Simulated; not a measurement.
# NaAu: what a guessed cell relaxes into, part 3 of 3

The task: take a trial cell of NaAu to zero force and stress, then test the end with a random kick.

DFT PBE, scalar-relativistic, plane waves, PAW. The steps go on from the part before.

## Step 6: Kicked and relaxed without symmetry

Atoms are moved at random (σ = 0.05 Å a coordinate) and the cell is strained at random (σ = 1.5 % a component).

Input file input.yaml:

```yaml
crystal:
  lattice:
    - [-2.1149299835, 3.6939055181, -0.0219086137]
    - [2.1035085111, -1.2172104735, -3.4277236985]
    - [-6.3580621733, -3.7015682396, -0.0114382295]
  atoms:
    - { symbol: Na, position: [0.2272660528, 0.4754799776, 0.7454345785] }
    - { symbol: Na, position: [0.7466248757, 0.4910449565, 0.2532104975] }
    - { symbol: Au, position: [0.4903561833, -0.0036722034, 0.4931154978] }
    - { symbol: Au, position: [0.0357528883, 0.0371472694, 0.0082394262] }
basis:
  ecutwfc: 420
kpoints:
  mp_grid: { grid: [4, 4, 2] }
hamiltonian:
  xc: pbe
scf:
  occupations: { method: gaussian, width: 0.1 }
  lower_state_search: "off"
output:
  forces: true
  stress: true
  eigenvalues: true
relax:
  adjacent_minimum: "off"
  f_tol: 0.025
  max_steps: 60
  cell: { stress_tol: 0.25 }
```

Run with:

```sh
> dft run input.yaml --threads 1 --pin off --max-ram 2048MiB --backend cpu --events-out ev --progress --plain --runs-dir out
```

The log of the run:

```text
Warning: RAYON_NUM_THREADS=1 ignored (pool sized by the plan → 1); use --threads N
Engine: dft, x86_64-unknown-linux-gnu
Pseudopotentials: kind: paw
Pseudopotential: Na, paw, valence charge 9, recommended cutoff 420 eV (normal), Na.paw
Pseudopotential: Au, paw, valence charge 19, recommended cutoff 420 eV (normal), Au.paw
Functional definition: PBE
  parameter kappa = 0.804
  parameter beta = 0.06672455060314922
  exchange = pbe_x(kappa = kappa, mu = beta*pi^2/3)
  correlation = pbe_c(beta = beta)
Crystal: 4 atoms, lattice volume = 107.737 Å³
Basis set: ecut = 420 eV, 2111 PW (Γ), exchange–correlation on 60×60×100 points (8 copies of the dense FFT grid, shifted against one another)
Bands: 34, of which v1, the nominal top of the filled ones, is band 28 counted from 1 (27 counted from 0)
Symmetry: 1 space group operations
Space group: P1 (ITA 1), of the structure as read, at distance tolerance 4.8e-5 Å
k-points: 20 of 32 (time reversal used)
Non-local potential: Na, projectors of the file, l = 0: 3, l = 1: 2, l = 2: 1
Non-local potential: Au, projectors of the file, l = 0: 3, l = 1: 2, l = 2: 2, l = 3: 1
PAW form: soft (Blöchl's): semilocal exchange-correlation on the pseudo side does not see the compensation charge
PAW one-centre angular grid: Na, 110 points (default); XC on 64 Gauss nodes
PAW one-centre angular grid: Au, 590 points (default); XC on 64 Gauss nodes
Initial density: superposition of atomic densities (neutral atoms: chi_scale 0, normalization atom), corrected by the library's trained network
Initial wavefunctions: pseudopotential atomic-orbital guess
Functional: x = pbe(κ = 0.804, μ = 0.2195149727645171), c = pbe(β = 0.06672455060314922)
SCF iter   1: F=—  HF=-29271.963335 eV  |F-HF|=—  |Δ(HF+E_count)|=         —  Δρ=3.55e-3  dr2=2.58e-2  ethr=1.77e-3  ⟨swp⟩=5.8  Hψ=2335  notcnv=0
preconditioner: auto → Resta (q_TF=auto, 2.446 Å⁻¹)  ε∞=7.4  [insulator: Δε(μ)=1.060 eV  Ē_g=6.938 eV  σ=0.100 eV  W_gap=1.00  n_scr=28 (ndim 8)  ℏωp=17.5 eV  f_vac=0.042  D(μ)=0.00/eV (n_scr^D=0)  ε∞_Penn≈7.4]
SCF iter   2: F=—  HF=-29271.959780 eV  |F-HF|=—  |Δ(HF+E_count)|=   3.56e-3  Δρ=1.59e-3  dr2=4.84e-3  ethr=4.61e-5  ⟨swp⟩=2.2  Hψ=981  notcnv=0
SCF iter   3: F=—  HF=-29271.959293 eV  |F-HF|=—  |Δ(HF+E_count)|=   4.86e-4  Δρ=7.05e-4  dr2=8.92e-4  ethr=8.64e-6  ⟨swp⟩=2.0  Hψ=786  notcnv=0
SCF iter   4: F=—  HF=-29271.959263 eV  |F-HF|=—  |Δ(HF+E_count)|=   3.09e-5  Δρ=1.64e-4  dr2=3.46e-5  ethr=1.59e-6  ⟨swp⟩=2.0  Hψ=889  notcnv=0
SCF iter   5: F=—  HF=-29271.959286 eV  |F-HF|=—  |Δ(HF+E_count)|=   2.32e-5  Δρ=6.02e-5  dr2=5.17e-6  ethr=6.17e-8  ⟨swp⟩=2.0  Hψ=889  notcnv=0
SCF iter   6: F=—  HF=-29271.959285 eV  |F-HF|=—  |Δ(HF+E_count)|=   5.93e-7  Δρ=2.00e-5  dr2=6.17e-7  ethr=9.23e-9  ⟨swp⟩=2.0  Hψ=905  notcnv=0
SCF iter   7: F=-29271.959285 eV  HF=-29271.959285 eV  |F-HF|=1.73e-8  |Δ(HF+E_count)|=   1.02e-7  Δρ=5.93e-6  dr2=9.31e-8  ethr=1.79e-10  ⟨swp⟩=8.9  Hψ=2860  notcnv=0
SCF 1 converged in 7 iterations: F = -29271.959285 eV  dr2 = 9.31e-8
relax step   1: F+E_penalty+E_count = -29271.95928526 eV  Δ(F+E_penalty+E_count) = +0.000e0 eV  max|allowed force component| = 2.400e-1 eV/Å  Δτ_max = 0.0000 Å  P = +0.782 GPa  Ω = 107.737 Å³  (7 SCF iters, dr2 threshold 1.00e-7 eV, accepted)
Crystal: 4 atoms, lattice volume = 109.846 Å³
Basis set: ecut = 420 eV, 2133 PW (Γ), exchange–correlation on 60×60×100 points (8 copies of the dense FFT grid, shifted against one another)
Initial density: handed on by an earlier stage of this run
Initial wavefunctions: those handed on with the density
iter 1 solved again at ethr=5.60e-5 eV; its pass at ethr=3.10e-3 eV (dr2=3.14e-2 eV) is discarded
SCF iter   1: F=—  HF=-29272.000920 eV  |F-HF|=—  |Δ(HF+E_count)|=         —  Δρ=6.22e-3  dr2=3.29e-2  ethr=5.60e-5  ⟨swp⟩=1.1  Hψ=2941  notcnv=0
preconditioner: auto → Resta (q_TF=auto, 2.439 Å⁻¹)  ε∞=7.5  [insulator: Δε(μ)=1.074 eV  Ē_g=6.815 eV  σ=0.100 eV  W_gap=1.00  n_scr=28 (ndim 8)  ℏωp=17.4 eV  f_vac=0.050  D(μ)=0.00/eV (n_scr^D=0)  ε∞_Penn≈7.5]
SCF iter   2: F=—  HF=-29271.992330 eV  |F-HF|=—  |Δ(HF+E_count)|=   8.59e-3  Δρ=3.19e-3  dr2=7.45e-3  ethr=5.60e-5  ⟨swp⟩=1.1  Hψ=697  notcnv=0
SCF iter   3: F=—  HF=-29271.989849 eV  |F-HF|=—  |Δ(HF+E_count)|=   2.48e-3  Δρ=4.96e-4  dr2=5.99e-4  ethr=1.33e-5  ⟨swp⟩=2.0  Hψ=1040  notcnv=0
SCF iter   4: F=—  HF=-29271.989683 eV  |F-HF|=—  |Δ(HF+E_count)|=   1.66e-4  Δρ=2.02e-4  dr2=6.65e-5  ethr=1.07e-6  ⟨swp⟩=2.0  Hψ=1039  notcnv=0
SCF iter   5: F=—  HF=-29271.989677 eV  |F-HF|=—  |Δ(HF+E_count)|=   6.49e-6  Δρ=7.70e-5  dr2=1.10e-5  ethr=1.19e-7  ⟨swp⟩=2.0  Hψ=1071  notcnv=0
SCF iter   6: F=—  HF=-29271.989677 eV  |F-HF|=—  |Δ(HF+E_count)|=   7.10e-7  Δρ=3.38e-5  dr2=2.39e-6  ethr=1.96e-8  ⟨swp⟩=2.1  Hψ=1069  notcnv=0
SCF iter   7: F=-29271.989677 eV  HF=-29271.989677 eV  |F-HF|=4.96e-8  |Δ(HF+E_count)|=   2.28e-7  Δρ=9.68e-6  dr2=2.07e-7  ethr=7.14e-10  ⟨swp⟩=3.7  Hψ=2938  notcnv=0
SCF 2 converged in 7 iterations: F = -29271.989677 eV  dr2 = 2.07e-7
relax step   2: F+E_penalty+E_count = -29271.98967717 eV  Δ(F+E_penalty+E_count) = -3.039e-2 eV  max|allowed force component| = 1.333e-1 eV/Å  Δτ_max = 0.0610 Å  P = +0.287 GPa  Ω = 109.846 Å³  energy of the carried Pulay correction = -2.281e-4 eV  (7 SCF iters, dr2 threshold 4.00e-7 eV, accepted)
Crystal: 4 atoms, lattice volume = 111.274 Å³
Basis set: ecut = 420 eV, 2159 PW (Γ), exchange–correlation on 60×60×100 points (8 copies of the dense FFT grid, shifted against one another)
iter 1 solved again at ethr=7.70e-5 eV; its pass at ethr=3.10e-3 eV (dr2=4.31e-2 eV) is discarded
SCF iter   1: F=—  HF=-29272.015450 eV  |F-HF|=—  |Δ(HF+E_count)|=         —  Δρ=7.33e-3  dr2=4.39e-2  ethr=7.70e-5  ⟨swp⟩=1.1  Hψ=2951  notcnv=0
preconditioner: auto → Resta (q_TF=auto, 2.433 Å⁻¹)  ε∞=7.5  [insulator: Δε(μ)=1.086 eV  Ē_g=6.754 eV  σ=0.100 eV  W_gap=1.00  n_scr=28 (ndim 8)  ℏωp=17.2 eV  f_vac=0.051  D(μ)=0.00/eV (n_scr^D=0)  ε∞_Penn≈7.5]
SCF iter   2: F=—  HF=-29272.004323 eV  |F-HF|=—  |Δ(HF+E_count)|=   1.11e-2  Δρ=3.69e-3  dr2=8.88e-3  ethr=7.70e-5  ⟨swp⟩=1.0  Hψ=680  notcnv=0
SCF iter   3: F=—  HF=-29272.001658 eV  |F-HF|=—  |Δ(HF+E_count)|=   2.66e-3  Δρ=5.80e-4  dr2=7.24e-4  ethr=1.59e-5  ⟨swp⟩=2.1  Hψ=1040  notcnv=0
SCF iter   4: F=—  HF=-29272.001479 eV  |F-HF|=—  |Δ(HF+E_count)|=   1.79e-4  Δρ=2.09e-4  dr2=5.97e-5  ethr=1.29e-6  ⟨swp⟩=2.0  Hψ=1039  notcnv=0
SCF iter   5: F=—  HF=-29272.001490 eV  |F-HF|=—  |Δ(HF+E_count)|=   1.06e-5  Δρ=7.68e-5  dr2=7.62e-6  ethr=1.07e-7  ⟨swp⟩=2.0  Hψ=1188  notcnv=0
SCF iter   6: F=—  HF=-29272.001492 eV  |F-HF|=—  |Δ(HF+E_count)|=   2.44e-6  Δρ=2.96e-5  dr2=1.52e-6  ethr=1.36e-8  ⟨swp⟩=2.5  Hψ=1107  notcnv=0
SCF iter   7: F=-29272.001493 eV  HF=-29272.001492 eV  |F-HF|=5.79e-8  |Δ(HF+E_count)|=   2.34e-7  Δρ=6.79e-6  dr2=6.41e-8  ethr=7.14e-10  ⟨swp⟩=5.7  Hψ=2589  notcnv=0
SCF 3 converged in 7 iterations: F = -29272.001493 eV  dr2 = 6.41e-8
relax step   3: F+E_penalty+E_count = -29272.00149255 eV  Δ(F+E_penalty+E_count) = -1.182e-2 eV  max|allowed force component| = 6.630e-3 eV/Å  Δτ_max = 0.0825 Å  P = +0.001 GPa  Ω = 111.274 Å³  energy of the carried Pulay correction = -3.801e-4 eV  (7 SCF iters, dr2 threshold 4.00e-7 eV, accepted)
Initial wavefunctions: pseudopotential atomic-orbital guess (no wavefunctions were taken with the density)
iter 1 solved again at ethr=8.50e-9 eV; its pass at ethr=3.10e-3 eV (dr2=4.76e-6 eV) is discarded
SCF iter   1: F=—  HF=-29271.998666 eV  |F-HF|=—  |Δ(HF+E_count)|=         —  Δρ=3.43e-4  dr2=3.35e-6  ethr=8.50e-9  ⟨swp⟩=4.9  Hψ=4584  notcnv=0
preconditioner: auto → Resta (q_TF=auto, 2.433 Å⁻¹)  ε∞=7.6  [insulator: Δε(μ)=1.072 eV  Ē_g=6.737 eV  σ=0.100 eV  W_gap=1.00  n_scr=28 (ndim 8)  ℏωp=17.2 eV  f_vac=0.051  D(μ)=0.00/eV (n_scr^D=0)  ε∞_Penn≈7.6]
SCF iter   2: F=—  HF=-29272.001032 eV  |F-HF|=—  |Δ(HF+E_count)|=   2.37e-3  Δρ=1.74e-4  dr2=8.45e-7  ethr=5.98e-9  ⟨swp⟩=2.0  Hψ=1027  notcnv=0
SCF iter   3: F=—  HF=-29272.001815 eV  |F-HF|=—  |Δ(HF+E_count)|=   7.83e-4  Δρ=1.53e-5  dr2=7.17e-8  ethr=1.51e-9  ⟨swp⟩=2.0  Hψ=1040  notcnv=0
SCF iter   4: F=—  HF=-29272.001820 eV  |F-HF|=—  |Δ(HF+E_count)|=   4.36e-6  Δρ=2.75e-6  dr2=6.48e-9  ethr=1.28e-10  ⟨swp⟩=2.0  Hψ=920  notcnv=0
SCF iter   5: F=—  HF=-29272.001820 eV  |F-HF|=—  |Δ(HF+E_count)|=   9.20e-8  Δρ=8.66e-7  dr2=1.67e-9  ethr=1.79e-12  ⟨swp⟩=4.8  Hψ=2341  notcnv=0
SCF iter   6: F=-29272.001820 eV  HF=-29272.001820 eV  |F-HF|=2.18e-11  |Δ(HF+E_count)|=   3.42e-9  Δρ=1.76e-7  dr2=6.59e-11  ethr=1.79e-12  ⟨swp⟩=4.2  Hψ=2100  notcnv=0
SCF 4 converged in 6 iterations: F = -29272.001820 eV  dr2 = 6.59e-11
relax step   4: F+E_penalty+E_count = -29272.00181988 eV  Δ(F+E_penalty+E_count) = -3.273e-4 eV  max|allowed force component| = 6.514e-3 eV/Å  Δτ_max = 0.0000 Å  P = -0.002 GPa  Ω = 111.274 Å³  stress off target by 3.41e-2 GPa  SCF on the basis re-selected at this cell (its energy is not comparable with the rows above)  (6 SCF iters)
basis re-selected at this cell: Δ(F+E_penalty+E_count) = -3.273e-4 eV, ΔP = -0.003 GPa vs the last step (what re-selecting the basis moved, of the pressure what is left beyond the Pulay correction that the steps carried, after the strain that the cell walked since its last selection, with what the two solves' SCF thresholds leave and, on support functions, any second-order correction that the steps lacked; it is no measure of the basis error at this ecutwfc). This SCF's stress stands 3.41e-2 GPa from its target on what of the cell is left free (relax.cell.stress_tol is 2.50e-1 GPa) and its largest allowed force component is 6.51e-3 eV/Å (relax.f_tol is 2.50e-2 eV/Å): within both
SCF converged after 6 iterations
Free energy (F): -29272.001820 eV
Harris-Foulkes:  -29272.001820 eV  (|F-HF|=2.18e-11)
Internal energy: -29272.001820 eV  (E = F + TS)
E sigma→0 (E₀):  -29272.001820 eV
Fermi energy:    5.729404 eV
--- Per-component energies (eV) ---
  E_band       = -1292.214135
  E_kinetic    = 1458.068939
  E_local      = -8191.949924  (includes V_loc(G=0)·N_el)
  E_nonlocal   = 376.954997
  E_hartree    = 3261.247612
  E_xc         = -533.792977
  E_vxc        = -649.655530  (∫ρ·V_xc dr)
  E_paw        = -19941.598930  (= ΣΔE_a)
  E_vpaw       = -808.131103  (= ΣTr[D̂ρ^β])
  E_aug_tail   = 0.002774  (compensation charges beyond the density's cutoff)
  E_ewald      = -5700.934311
  E_smearing   = -0.000000  (= −TS)
  E_closure    = 0.000000  (closes the sum)
  Σ components = -29272.001820   (vs F -29272.001820, Δ=0.00e0)
--- Forces (eV/Å), atoms counted from 1 ---
  atom   1  Na    -0.00270356     0.00121955    -0.00478984
  atom   2  Na     0.00300925     0.00138209    -0.00071069
  atom   3  Au    -0.00262504     0.00034325    -0.00101528
  atom   4  Au     0.00231966    -0.00294382     0.00651328
  max |Σ_I F_I| component: 2.53e-6 eV/Å
--- Stress (GPa, compression-positive) ---
        0.021903      -0.020870       0.004065
       -0.020870      -0.005649      -0.007705
        0.004065      -0.007705      -0.022973
  P = ⅓ Tr σ = -0.0022 GPa (-0.022 kbar)
--- Band table (eV; the first three rows and the last of 20) ---
  k-point 0: bands = ["-97.8950", "-97.8911", "-49.3589", "-49.3568", "-49.3548", "-49.3531", "-49.3505", "-49.3466", "-45.5955", "-45.5913", "-17.5213", "-17.5152", "-17.5137", "-17.5112", "-17.5098", "-17.5089", "1.5977", "2.8831", "3.2994", "3.3208", "3.3435", "3.3524", "3.3791", "3.4202", "3.4216", "3.6629", "3.6919", "4.6478", "6.2960", "12.6437", "12.7436", "13.8973", "14.0019", "14.2209"]
  k-point 1: bands = ["-97.8950", "-97.8911", "-49.3589", "-49.3568", "-49.3548", "-49.3532", "-49.3505", "-49.3466", "-45.5955", "-45.5913", "-17.5179", "-17.5148", "-17.5140", "-17.5134", "-17.5108", "-17.5092", "2.3323", "2.3386", "3.3438", "3.3485", "3.3613", "3.3659", "3.3915", "3.3946", "3.5116", "3.5157", "3.5307", "3.5356", "9.7602", "9.7655", "13.2100", "13.2193", "13.3771", "13.3906"]
  k-point 2: bands = ["-97.8950", "-97.8911", "-49.3590", "-49.3568", "-49.3549", "-49.3531", "-49.3508", "-49.3469", "-45.5954", "-45.5913", "-17.5191", "-17.5184", "-17.5149", "-17.5144", "-17.5110", "-17.5100", "2.3550", "3.0753", "3.2639", "3.3464", "3.3528", "3.4089", "3.4483", "3.4802", "3.5197", "3.5258", "3.6849", "4.5436", "7.6572", "9.9218", "9.9820", "11.3033", "13.1575", "13.2183"]
  k-point 19: bands = ["-97.8950", "-97.8911", "-49.3594", "-49.3567", "-49.3552", "-49.3532", "-49.3508", "-49.3469", "-45.5953", "-45.5912", "-17.5218", "-17.5194", "-17.5158", "-17.5143", "-17.5125", "-17.5110", "2.8808", "2.9325", "3.0942", "3.2992", "3.3220", "3.5720", "3.6640", "3.6896", "3.7548", "3.7554", "4.6381", "5.1877", "6.2879", "7.0009", "10.4491", "10.5422", "12.6261", "12.7908"]
--- Relaxed structure (3 steps of the walk, 3 accepted, 1 SCFs on fresh bases) ---
  F+E_penalty+E_count = -29272.00181988 eV   max|allowed force component| = 6.514e-3 eV/Å   (the final SCF, on the basis selected at the relaxed cell)
  cell:  # Å, volume = 111.2742 Å³
    - [-2.147370079081201, 3.7408302899359582, -0.00435739077159767]
    - [2.1558511611537745, -1.2376609277753998, -3.460907096110668]
    - [-6.4492808251687, -3.7448313659336003, 0.022841263906268852]
  atoms:
    - { symbol: Na, position: [0.24940595708049926, 0.49939288104471885, 0.7498305865982478] }
    - { symbol: Na, position: [0.7501087018930487, 0.49998909134853775, 0.25015084761531003] }
    - { symbol: Au, position: [0.4992355932731465, -0.0006637569264766456, 0.49974401331010265] }
    - { symbol: Au, position: [0.0012497478533060056, 0.0012817846332202386, 0.00027455247633967263] }
```

It took 19 s on 1 thread of Intel Xeon Platinum 8488C (Sapphire Rapids), shared host; peak memory 0.43 GiB.

The steps of the relaxation:

```csv
step,energy from step 1 (eV/cell),largest force component (eV/Å),pressure (GPa),volume (Å³)
1,0.0000,0.2400,0.78,107.74
2,-0.0304,0.1333,0.29,109.85
3,-0.0422,0.0066,0.00,111.27
4,-0.0425,0.0065,0.00,111.27
```

Step 1 is the start. Step 4 repeats the geometry before it on a plane-wave basis chosen anew for that cell, so its energy need not be comparable with the rows above.

|  | before | after | change |
| --- | --- | --- | --- |
| a (Å) | 4.257 | 4.313 | +1.3 % |
| b (Å) | 4.202 | 4.261 | +1.4 % |
| c (Å) | 7.357 | 7.458 | +1.4 % |
| α (°) | 106.60 | 107.11 | +0.5 % |
| β (°) | 90.41 | 90.28 | -0.1 % |
| γ (°) | 119.73 | 120.20 | +0.4 % |
| volume (Å³/atom) | 26.93 | 27.82 | +3.3 % |
| shortest distance (Å) | 2.877 | 3.021 | +5.0 % |
| space group (0.01 Å) | P1 | P-1 | changed |

Change from the reference: -0.3 meV/atom, +0.9 % in volume. At a tolerance of 0.1 Å, which suits this loose relaxation, its space group is R-3m.

## Step 7: Outcome

What follows sums up all 3 parts. Changes of volume or cell count from the first structure of part 1.

```
                              quantity                                                                      value
symmetry at the end (tolerance 0.02 Å)                                                space group Fm-3m (No. 225)
                     conventional cell  a = 6.042 Å, b = 6.042 Å, c = 6.042 Å, α = 90.00°, β = 90.00°, γ = 90.00°
                                volume                                                              27.57 Å³/atom
              energy over the elements                                                              -0.14 eV/atom
                       gap on the mesh                                                                    1.10 eV
```

What this shows: The symmetry goes from space group R-3m (No. 166) to space group Fm-3m (No. 225) (read at 0.02 Å; 0.001 Å gives R-3m (No. 166)), and the volume per atom grows by 29.0 % from the first guess. It lies below the elements, which doesn't yet make it stable: competing phases were not computed in this session. These runs have no spin-orbit coupling; with Au it would split and shift bands.
